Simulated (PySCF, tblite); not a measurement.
# C₅H₁₆BNOSi: geometry, infrared bands and NMR shifts

Aim: predict the infrared bands and NMR shifts of C₅H₁₆BNOSi (`C[N+]1(C)[BH2-]CC[C@H]1O[SiH3]`).

The runs use tblite 0.8.0 and PySCF 2.14.0, with density-fitted response routines of our own; the level of theory stands in each step. All values are computed, except where a source is named. Atoms are numbered from 0 throughout.

### 1 Starting geometry

25 atoms, charge 0, multiplicity 1; geometry from: force field or distance geometry start.

Bonds of the start (Å): C0–N1 1.44, N1–C2 1.44, N1–B3 1.53, B3–C4 1.58, C4–C5 1.51, C5–C6 1.47, C6–O7 1.38, O7–Si8 1.69, C6–N1 1.46, C0–H9 1.13, C0–H10 1.08, C0–H11 1.12, C2–H12 1.11, C2–H13 1.12, C2–H14 1.08, B3–H15 1.17, B3–H16 1.20, C4–H17 1.09, C4–H18 1.11, C5–H19 1.11, C5–H20 1.13, C6–H21 1.11, Si8–H22 1.46, Si8–H23 1.47, Si8–H24 1.48.

### 2 Relaxing the molecule with GFN2-xTB

Job settings and geometry (Å):

```
{"job": {"kind": "relax", "xc": "GFN2-xTB", "basis": "xTB"}, "charge": 0, "multiplicity": 1}
C     -0.480700    -1.479400     0.966700
N     -0.695700    -0.308900     0.148000
C     -1.143500    -0.761000    -1.140300
B     -1.664300     0.680700     0.790600
C     -1.033600     2.079000     0.402800
C      0.436600     1.765400     0.518100
C      0.583900     0.384400     0.036300
O      1.519600    -0.400900     0.670900
Si     2.759700    -1.041800    -0.274300
H     -1.478200    -1.887200     1.304200
H      0.160900    -1.233400     1.806200
H     -0.027100    -2.327400     0.400900
H     -1.570200     0.094700    -1.713600
H     -2.000100    -1.453700    -0.932200
H     -0.353400    -1.241500    -1.705900
H     -2.733800     0.478200     0.370900
H     -1.572500     0.554000     1.980800
H     -1.381900     2.817900     1.117900
H     -1.331700     2.342700    -0.638300
H      0.766600     1.967300     1.562800
H      0.958100     2.490600    -0.173100
H      0.882000     0.430700    -1.036600
H      2.381900    -2.414200    -0.606900
H      2.978200    -0.354200    -1.550700
H      4.028100    -1.157900     0.482700
```

Command:

```
$ OMP_NUM_THREADS=1 python probes_run.py task.json out
```

One launch serves the whole session: the jobs run in the order shown.

What it wrote:

```text
step      E/eV     max force
  0    -785.09661    3.318
  1    -785.57041    1.901
  2    -785.74953    1.155
  3    -785.89842    0.870
  4    -786.00270    0.560
  5    -786.04998    0.344
  6    -786.07544    0.308
  7    -786.09558    0.262
  8    -786.11184    0.271
  9    -786.12612    0.304
 10    -786.13767    0.243
 11    -786.14744    0.217
 12    -786.15572    0.212
 13    -786.16338    0.236
 14    -786.17126    0.254
 15    -786.17853    0.208
 16    -786.18446    0.181
 17    -786.18974    0.132
 18    -786.19482    0.177
 19    -786.19994    0.209
 20    -786.20512    0.180
 21    -786.20966    0.149
 22    -786.21299    0.109
 23    -786.21562    0.092
 24    -786.21835    0.107
 25    -786.22132    0.144
 26    -786.22396    0.144
 27    -786.22566    0.078
 28    -786.22658    0.054
 29    -786.22723    0.065
 30    -786.22792    0.076
 31    -786.22870    0.070
 32    -786.22946    0.063
 33    -786.23013    0.053
 34    -786.23070    0.053
 35    -786.23120    0.051
 36    -786.23163    0.043
 37    -786.23201    0.044
 38    -786.23239    0.046
 39    -786.23284    0.047
 40    -786.23334    0.052
 41    -786.23388    0.054
 42    -786.23444    0.052
 43    -786.23502    0.054
 44    -786.23564    0.056
 45    -786.23629    0.061
 46    -786.23697    0.068
 47    -786.23777    0.060
 48    -786.23890    0.082
 49    -786.24037    0.118
 50    -786.24184    0.105
 51    -786.24306    0.071
 52    -786.24414    0.077
 53    -786.24544    0.101
 54    -786.24757    0.161
 55    -786.25057    0.175
 56    -786.25384    0.172
 57    -786.25699    0.173
 58    -786.26041    0.164
 59    -786.26473    0.192
 60    -786.26311    0.345
 61    -786.27478    0.272
 62    -786.28012    0.243
 63    -786.28910    0.254
 64    -786.29673    0.244
 65    -786.30037    0.162
 66    -786.30503    0.174
 67    -786.30889    0.098
 68    -786.31122    0.088
 69    -786.31510    0.129
 70    -786.31736    0.123
 71    -786.31897    0.088
 72    -786.32006    0.079
 73    -786.32112    0.070
 74    -786.32222    0.078
 75    -786.32320    0.076
 76    -786.32434    0.070
 77    -786.32551    0.071
 78    -786.32660    0.063
 79    -786.32745    0.055
 80    -786.32810    0.051
 81    -786.32872    0.053
 82    -786.32948    0.065
 83    -786.33048    0.072
 84    -786.33189    0.081
 85    -786.33333    0.083
 86    -786.33437    0.070
 87    -786.33539    0.077
 88    -786.33668    0.106
 89    -786.33829    0.119
 90    -786.34009    0.114
 91    -786.34155    0.101
 92    -786.34337    0.089
 93    -786.34514    0.118
 94    -786.34716    0.115
 95    -786.34911    0.099
 96    -786.35046    0.078
 97    -786.35148    0.079
 98    -786.35256    0.102
 99    -786.35404    0.090
100    -786.35586    0.077
101    -786.35722    0.060
102    -786.35796    0.047
103    -786.35893    0.047
104    -786.35977    0.055
105    -786.36059    0.071
106    -786.36132    0.078
107    -786.36221    0.062
108    -786.36320    0.048
109    -786.36372    0.038
110    -786.36411    0.044
111    -786.36444    0.049
112    -786.36485    0.045
113    -786.36534    0.049
114    -786.36588    0.049
115    -786.36643    0.043
116    -786.36699    0.051
117    -786.36753    0.046
118    -786.36798    0.043
119    -786.36836    0.042
120    -786.36874    0.041
121    -786.36925    0.061
122    -786.36993    0.076
123    -786.37069    0.067
124    -786.37139    0.051
125    -786.37202    0.048
126    -786.37254    0.045
127    -786.37306    0.052
128    -786.37364    0.058
129    -786.37434    0.064
130    -786.37515    0.061
131    -786.37593    0.060
132    -786.37660    0.053
133    -786.37720    0.042
134    -786.37784    0.055
135    -786.37848    0.047
136    -786.37898    0.064
137    -786.37943    0.043
138    -786.37991    0.050
139    -786.38053    0.058
140    -786.38120    0.051
141    -786.38165    0.037
142    -786.38190    0.036
143    -786.38210    0.031
144    -786.38233    0.029
145    -786.38254    0.031
146    -786.38268    0.029
147    -786.38281    0.028
148    -786.38298    0.023
149    -786.38324    0.030
150    -786.38350    0.032
151    -786.38373    0.026
152    -786.38395    0.032
153    -786.38425    0.041
154    -786.38461    0.037
155    -786.38499    0.030
156    -786.38531    0.028
157    -786.38558    0.031
158    -786.38583    0.038
159    -786.38611    0.037
160    -786.38640    0.037
161    -786.38671    0.034
162    -786.38699    0.037
163    -786.38721    0.028
164    -786.38737    0.019
165    -786.38747    0.018
166    -786.38754    0.017
167    -786.38761    0.017
168    -786.38768    0.016
169    -786.38773    0.015
170    -786.38778    0.012
171    -786.38782    0.011
172    -786.38786    0.012
173    -786.38790    0.012
174    -786.38794    0.015
175    -786.38800    0.016
176    -786.38806    0.015
177    -786.38812    0.011
178    -786.38816    0.012
179    -786.38820    0.015
180    -786.38825    0.017
181    -786.38830    0.014
182    -786.38835    0.016
183    -786.38841    0.015
184    -786.38850    0.023
185    -786.38863    0.032
186    -786.38880    0.031
187    -786.38900    0.025
188    -786.38920    0.026
189    -786.38942    0.038
190    -786.38966    0.043
191    -786.38992    0.037
192    -786.39017    0.029
193    -786.39043    0.034
194    -786.39062    0.037
195    -786.39093    0.034
196    -786.39124    0.035
197    -786.39158    0.040
198    -786.39179    0.067
199    -786.39212    0.044
200    -786.39237    0.029
201    -786.39270    0.034
202    -786.39279    0.030
203    -786.39301    0.031
204    -786.39313    0.021
205    -786.39325    0.022
206    -786.39337    0.030
207    -786.39349    0.027
208    -786.39360    0.018
209    -786.39366    0.019
210    -786.39371    0.014
211    -786.39375    0.013
212    -786.39379    0.014
213    -786.39385    0.016
214    -786.39392    0.018
215    -786.39398    0.020
216    -786.39406    0.021
217    -786.39413    0.025
218    -786.39422    0.028
219    -786.39433    0.027
220    -786.39459    0.033
221    -786.39473    0.035
222    -786.39505    0.041
223    -786.39549    0.040
224    -786.39567    0.041
225    -786.39605    0.044
226    -786.39643    0.059
227    -786.39698    0.061
228    -786.39759    0.041
229    -786.39850    0.056
230    -786.39909    0.078
231    -786.40015    0.118
232    -786.40186    0.068
233    -786.40406    0.101
234    -786.40517    0.072
235    -786.40670    0.074
236    -786.40804    0.134
237    -786.40972    0.086
238    -786.41102    0.063
239    -786.41140    0.103
240    -786.41230    0.036
241    -786.41261    0.052
242    -786.41300    0.038
243    -786.41365    0.041
244    -786.41390    0.029
245    -786.41412    0.026
246    -786.41425    0.024
247    -786.41438    0.021
248    -786.41449    0.017
249    -786.41459    0.017
250    -786.41466    0.024
251    -786.41472    0.015
252    -786.41476    0.014
253    -786.41479    0.013
254    -786.41481    0.011
255    -786.41484    0.014
256    -786.41488    0.011
257    -786.41491    0.014
258    -786.41494    0.015
259    -786.41498    0.014
260    -786.41501    0.011
261    -786.41504    0.013
262    -786.41507    0.014
263    -786.41510    0.015
264    -786.41513    0.013
265    -786.41516    0.012
266    -786.41521    0.012
267    -786.41525    0.013
268    -786.41530    0.013
269    -786.41535    0.013
270    -786.41541    0.015
271    -786.41547    0.018
272    -786.41552    0.015
273    -786.41557    0.016
274    -786.41563    0.019
275    -786.41568    0.017
276    -786.41575    0.016
277    -786.41580    0.015
278    -786.41584    0.012
279    -786.41586    0.013
280    -786.41588    0.011
281    -786.41590    0.009
```

Step by step: (not every step is listed)

| step | energy from step 0 (eV) | largest force (eV/Å) |
| --- | --- | --- |
| 0 | 0.0000 | 3.3176 |
| 1 | -0.4738 | 1.9014 |
| 2 | -0.6529 | 1.1547 |
| 3 | -0.8018 | 0.8701 |
| 4 | -0.9061 | 0.5601 |
| 5 | -0.9534 | 0.3437 |
| 6 | -0.9788 | 0.3082 |
| 7 | -0.9990 | 0.2620 |
| 8 | -1.0152 | 0.2712 |
| 34 | -1.1341 | 0.0534 |
| 60 | -1.1665 | 0.3452 |
| 86 | -1.2378 | 0.0696 |
| 112 | -1.2682 | 0.0453 |
| 138 | -1.2833 | 0.0502 |
| 164 | -1.2908 | 0.0191 |
| 190 | -1.2930 | 0.0429 |
| 216 | -1.2974 | 0.0215 |
| 242 | -1.3164 | 0.0377 |
| 268 | -1.3187 | 0.0127 |
| 276 | -1.3191 | 0.0159 |
| 277 | -1.3192 | 0.0154 |
| 278 | -1.3192 | 0.0117 |
| 279 | -1.3192 | 0.0127 |
| 280 | -1.3193 | 0.0112 |
| 281 | -1.3193 | 0.0087 |

Close pairs (by a distance rule), those that changed most:

| bond | before (Å) | after (Å) | change (Å) |
| --- | --- | --- | --- |
| N1–B3 | 1.527 | 1.648 | +0.122 |
| O7–Si8 | 1.686 | 1.621 | -0.064 |
| B3–C4 | 1.582 | 1.639 | +0.057 |
| C5–C6 | 1.470 | 1.525 | +0.055 |
| C0–H9 | 1.129 | 1.087 | -0.042 |
| C5–H20 | 1.129 | 1.091 | -0.038 |
| C2–H13 | 1.121 | 1.088 | -0.033 |
| C4–C5 | 1.508 | 1.538 | +0.031 |

The end geometry stands in the next job.

### 3 Harmonic vibrations with GFN2-xTB

Job settings and geometry (Å):

```
{"job": {"kind": "ir", "xc": "GFN2-xTB", "basis": "xTB"}, "charge": 0, "multiplicity": 1}
C     -0.603868    -0.985081     1.528366
N     -0.836691    -0.455030     0.184579
C     -1.326309    -1.529008    -0.673258
B     -1.844959     0.847802     0.243776
C     -0.781009     2.015237     0.683049
C      0.618727     1.447647     0.392015
C      0.391346     0.143641    -0.365293
O      1.439300    -0.765704    -0.292750
Si     2.976445    -0.628126    -0.789787
H     -1.518929    -1.451676     1.885344
H     -0.348405    -0.172365     2.200414
H      0.203364    -1.720056     1.515609
H     -1.506138    -1.141555    -1.673690
H     -2.268185    -1.901284    -0.275610
H     -0.599504    -2.343096    -0.724770
H     -2.259615     0.995685    -0.864537
H     -2.700486     0.602144     1.030739
H     -0.852781     2.295117     1.734455
H     -0.933131     2.932908     0.116647
H      1.176135     1.230736     1.305973
H      1.234306     2.114875    -0.213004
H      0.180375     0.372034    -1.418893
H      3.027701    -0.336881    -2.224564
H      3.692132     0.424742    -0.067134
H      3.429246    -1.968560    -0.449848
```

What it wrote:

```text
mode    cm-1     km/mol
  1      39.8      0.14
  2      90.6      0.09
  3     110.1      4.83
  4     124.4      1.48
  5     166.7      1.88
  6     211.9      0.32
  7     238.3      3.11
  8     268.7      0.27
  9     286.4      1.45
 10     331.3      7.13
 11     363.9      4.82
 12     450.6      2.98
 13     468.8      3.01
 14     529.9      3.48
 15     581.1      2.33
 16     607.6     68.62
 17     646.3     83.64
 18     656.8     30.78
 19     720.9     20.35
 20     747.8    215.30
 21     791.8     16.55
 22     803.9    279.69
 23     831.4    288.97
 24     857.2      1.12
 25     887.8    112.39
 26     904.7     13.75
 27     946.7      1.45
 28     994.5     23.93
 29    1031.0      7.47
 30    1032.2     22.35
 31    1048.3     45.92
 32    1077.1     14.53
 33    1083.8     72.15
 34    1090.8    130.52
 35    1137.6      7.17
 36    1157.2    282.42
 37    1193.9     10.48
 38    1211.2     13.72
 39    1222.8      2.13
 40    1246.9      3.55
 41    1253.2     47.35
 42    1258.7     33.52
 43    1287.8     10.59
 44    1322.5     16.25
 45    1341.7      5.68
 46    1396.5      2.80
 47    1417.8      6.04
 48    1462.7      3.51
 49    1472.1      3.71
 50    1474.9      7.73
 51    1487.9     12.55
 52    1506.5      5.40
 53    1532.2      1.63
 54    2232.7    373.51
 55    2261.7    189.52
 56    2334.4    247.50
 57    2441.5    239.88
 58    2484.1    224.93
 59    2886.5     43.67
 60    2958.4     13.60
 61    2975.2     25.91
 62    2983.7     48.01
 63    2986.6     90.45
 64    2987.1     47.45
 65    3015.3     69.89
 66    3030.4      7.99
 67    3037.2     17.27
 68    3039.5     28.23
 69    3071.2      8.61
```

The strongest bands and the atoms that carry them (share of the mass-weighted mode):

| cm⁻¹ | km/mol | atoms |
| --- | --- | --- |
| 748 | 215.3 | H24 60 %, H22 21 %, H23 13 % |
| 804 | 279.7 | H23 34 %, H22 25 %, H24 24 % |
| 831 | 289.0 | H22 40 %, H23 39 %, H24 11 % |
| 1157 | 282.4 | O7 38 %, C6 35 % |
| 2233 | 373.5 | H22 61 %, H23 35 % |
| 2334 | 247.5 | H24 97 % |
| 2442 | 239.9 | H15 88 % |
| 2484 | 224.9 | H16 89 % |

### 4 Shielding tensors: PBE0/pcSseg-1

The job, as its differences from that of step 3:

```diff
@@ -1,2 +1,2 @@
-{"job": {"kind": "ir", "xc": "GFN2-xTB", "basis": "xTB"}, "charge": 0, "multiplicity": 1}
+{"job": {"kind": "nmr", "xc": "PBE0", "basis": "pcSseg-1"}, "charge": 0, "multiplicity": 1}
 C     -0.603868    -0.985081     1.528366
```

Level: GIAO PBE0/pcSseg-1 NMR shielding, non-relativistic, gas phase.

What it wrote:

```text
coarse grid: 20208 points
cycle   1  E = -643.7090192604  dE =  1.089e+00  |g| = 7.811e-01  |ddm| = 4.282e+00
cycle   2  E = -643.6162450706  dE =  9.277e-02  |g| = 1.073e+00  |ddm| = 1.528e+00
cycle   3  E = -643.8355053038  dE = -2.193e-01  |g| = 1.313e-01  |ddm| = 9.279e-01
cycle   4  E = -643.8388013775  dE = -3.296e-03  |g| = 4.478e-02  |ddm| = 1.686e-01
cycle   5  E = -643.8392546053  dE = -4.532e-04  |g| = 9.252e-03  |ddm| = 4.629e-02
cycle   6  E = -643.8392733093  dE = -1.870e-05  |g| = 2.708e-03  |ddm| = 1.050e-02
cycle   7  E = -643.8392751197  dE = -1.810e-06  |g| = 4.248e-04  |ddm| = 2.841e-03
final grid: 187328 points
cycle   8  E = -643.9012343860  dE = -8.318e-05  |g| = 1.164e-02  |ddm| = 4.579e-02
cycle   9  E = -643.9012126479  dE =  2.174e-05  |g| = 1.570e-02  |ddm| = 2.258e-02
cycle  10  E = -643.9012647638  dE = -5.212e-05  |g| = 1.830e-03  |ddm| = 1.329e-02
cycle  11  E = -643.9012654015  dE = -6.376e-07  |g| = 3.146e-04  |ddm| = 1.524e-03
cycle  12  E = -643.9012654201  dE = -1.866e-08  |g| = 8.006e-05  |ddm| = 3.279e-04
cycle  13  E = -643.9012654213  dE = -1.184e-09  |g| = 3.307e-05  |ddm| = 9.810e-05
cycle  14  E = -643.9012654216  dE = -2.478e-10  |g| = 4.640e-06  |ddm| = 3.148e-05
converged SCF energy = -643.9012654216

GIAO shielding tensors (ppm)
atom      isotropic    diamagn.    paramagn.     s11        s22        s33       span
  0 C      147.161     249.317    -102.156    125.986    132.056    183.442     57.455
  1 N      189.898     323.055    -133.157    166.289    184.440    218.965     52.676
  2 C      138.305     247.254    -108.950    102.543    126.701    185.670     83.127
  3 B      110.908     188.081     -77.173     85.340    102.694    144.690     59.350
  4 C      182.561     249.506     -66.945    168.663    178.839    200.182     31.519
  5 C      153.071     251.173     -98.102    125.939    155.349    177.924     51.985
  6 C       90.451     248.171    -157.721     58.837     94.935    117.580     58.743
  7 O      292.205     401.562    -109.357    232.805    309.653    334.157    101.352
  8 Si     388.746     881.147    -492.401    349.073    349.914    467.251    118.178
  9 H       29.594      30.853      -1.258     25.696     26.915     36.173     10.477
 10 H       29.234      32.134      -2.900     24.303     28.194     35.205     10.902
 11 H       29.179      31.945      -2.766     23.927     28.734     34.875     10.948
 12 H       29.367      30.731      -1.364     25.371     26.515     36.215     10.843
 13 H       29.028      29.805      -0.777     24.904     26.271     35.908     11.004
 14 H       29.042      30.957      -1.915     24.585     27.417     35.124     10.539
 15 H       29.472      31.907      -2.435     24.935     29.373     34.108      9.173
 16 H       29.378      31.700      -2.322     25.536     28.537     34.060      8.524
 17 H       30.863      30.984      -0.121     27.007     27.282     38.299     11.292
 18 H       30.947      30.894       0.053     26.337     27.577     38.928     12.591
 19 H       30.005      33.662      -3.658     26.237     29.120     34.657      8.419
 20 H       29.478      32.279      -2.801     24.097     29.142     35.195     11.098
 21 H       27.245      34.755      -7.509     24.978     27.213     29.546      4.568
 22 H       26.801      29.807      -3.006     23.342     24.711     32.349      9.007
 23 H       26.765      29.749      -2.984     22.837     25.553     31.906      9.069
 24 H       26.843      29.707      -2.864     22.653     25.200     32.676     10.023
```

Wall time 1.9 min (1 thread of Arm Neoverse N1, shared host); peak memory 1.1 GiB.

The references, computed at this level on geometries of the same kind, shield at (ppm): 1H TMS 31.72, 13C TMS 186.9, 29Si TMS 349.2, 15N NH3 267.7, 17O H2O 336.1, 11B BF3·OEt2 100.1. Their shielding less the atom's gives the shift. The references are single molecules in the gas phase, so shifts against H2O, NH3, PH3, H3PO4 or CFCl3 are not on the usual liquid scales and can be off by tens of ppm. Atoms listed in one row are averaged.

| atoms | environment | σ (ppm) | δ (ppm) | δ scaled to CDCl3 |
| --- | --- | --- | --- | --- |
| C6 | sp3 CH bonded to N and O | 90.5 | 96.5 | 92.2 |
| C2 | methyl carbon bonded to N | 138.3 | 48.6 | 45.5 |
| C0 | methyl carbon bonded to N | 147.2 | 39.8 | 36.9 |
| C5 | sp3 CH2 in a ring | 153.1 | 33.9 | 31.1 |
| C4 | sp3 CH2 bonded to B | 182.6 | 4.4 | 2.3 |
| H22, H23, H24 | hydrogen on a silicon bonded to O | 26.80 | 4.91 | – |
| H21 | hydrogen on an sp3 CH bonded to N and O | 27.25 | 4.47 | 4.32 |
| H12, H13, H14 | hydrogen on a methyl carbon bonded to N | 29.15 | 2.57 | 2.53 |
| H9, H10, H11 | hydrogen on a methyl carbon bonded to N | 29.34 | 2.38 | 2.35 |
| H16 | hydrogen on a boron bonded to C, N, in a 5-membered ring | 29.38 | 2.34 | – |
| H15 | hydrogen on a boron bonded to C, N, in a 5-membered ring | 29.47 | 2.24 | – |
| H20 | hydrogen on an sp3 CH2 in a ring | 29.48 | 2.24 | 2.22 |
| H19 | hydrogen on an sp3 CH2 in a ring | 30.00 | 1.71 | 1.72 |
| H17 | hydrogen on an sp3 CH2 bonded to B | 30.86 | 0.85 | 0.91 |
| H18 | hydrogen on an sp3 CH2 bonded to B | 30.95 | 0.77 | 0.83 |
| N1 | donor nitrogen of a Lewis adduct | 189.9 | 77.8 | – |
| B3 | boron bonded to C, N, 2 H, in a 5-membered ring | 110.9 | -10.8 | – |
| O7 | oxygen bonded to C, Si | 292.2 | 43.9 | – |
| Si8 | silicon bonded to O, 3 H | 388.7 | -39.6 | – |

The scaled column applies a straight-line fit of computed shieldings to shifts measured in CDCl3 (root-mean-square error 0.16 ppm for H, 1.9 ppm for C).

Charges from the same density, by scheme (e):

| atoms | Mulliken | IAO | Hirshfeld | ESP fit |
| --- | --- | --- | --- | --- |
| C0 | -0.07 | -0.31 | -0.05 | -0.60 |
| N1 | -0.67 | -0.02 | 0.04 | 0.21 |
| C2 | -0.06 | -0.31 | -0.05 | -0.48 |
| B3 | 0.09 | -0.23 | -0.04 | 0.05 |
| C4 | -0.40 | -0.39 | -0.15 | -0.20 |
| C5 | -0.19 | -0.28 | -0.08 | -0.32 |
| C6 | 0.26 | 0.18 | 0.11 | 0.52 |
| O7 | -0.65 | -0.64 | -0.20 | -0.54 |
| Si8 | 0.69 | 0.87 | 0.39 | 0.59 |

Mayer bond orders: C0–N1 0.90, N1–C2 0.92, N1–B3 0.57, B3–C4 0.91, C4–C5 1.02, C5–C6 1.04, C6–O7 0.85, O7–Si8 0.94, C6–N1 0.87.

Ring of atoms N1, B3, C4, C5, C6: NICS(0) -6.3, NICS(1) -3.8, NICS(1)zz -3.1 ppm (means of both faces).

### 5 Results

| quantity | value |
| --- | --- |
| strongest single infrared mode (GFN2-xTB) | 2233 cm⁻¹, 374 km/mol |
| zero-point energy (GFN2-xTB) | 130.3 kcal/mol |
| 13C shifts against TMS (PBE0/pcSseg-1) | 96.5, 48.6, 39.8, 33.9, 4.4 ppm |
| 1H shifts against TMS (PBE0/pcSseg-1, means over atoms taken as alike) | 4.91, 4.47, 2.57, 2.38, 2.34, 2.24, 2.24, 1.71, 0.85, 0.77 ppm |
| 15N shifts against NH3 (PBE0/pcSseg-1) | 77.8 ppm |
| 11B shifts against BF3·OEt2 (PBE0/pcSseg-1) | -10.8 ppm |
| 17O shifts against H2O (PBE0/pcSseg-1) | 43.9 ppm |
| 29Si shifts against TMS (PBE0/pcSseg-1) | -39.6 ppm |

In words: Relaxing lowered the energy by 1.319 eV in 281 steps; the close pair that moved most is N1–B3, from 1.527 to 1.648 Å. All 69 modes are real, so the xTB geometry is a minimum. The strongest single mode, at 2233 cm⁻¹, moves mainly H22 and H23. Unscaled tight-binding wavenumbers are off by several per cent, some by more. Its intensities can rank the bands wrongly. At PBE0/pcSseg-1: The widest tensor belongs to Si8: span 118 ppm, with a paramagnetic part of -492 ppm.
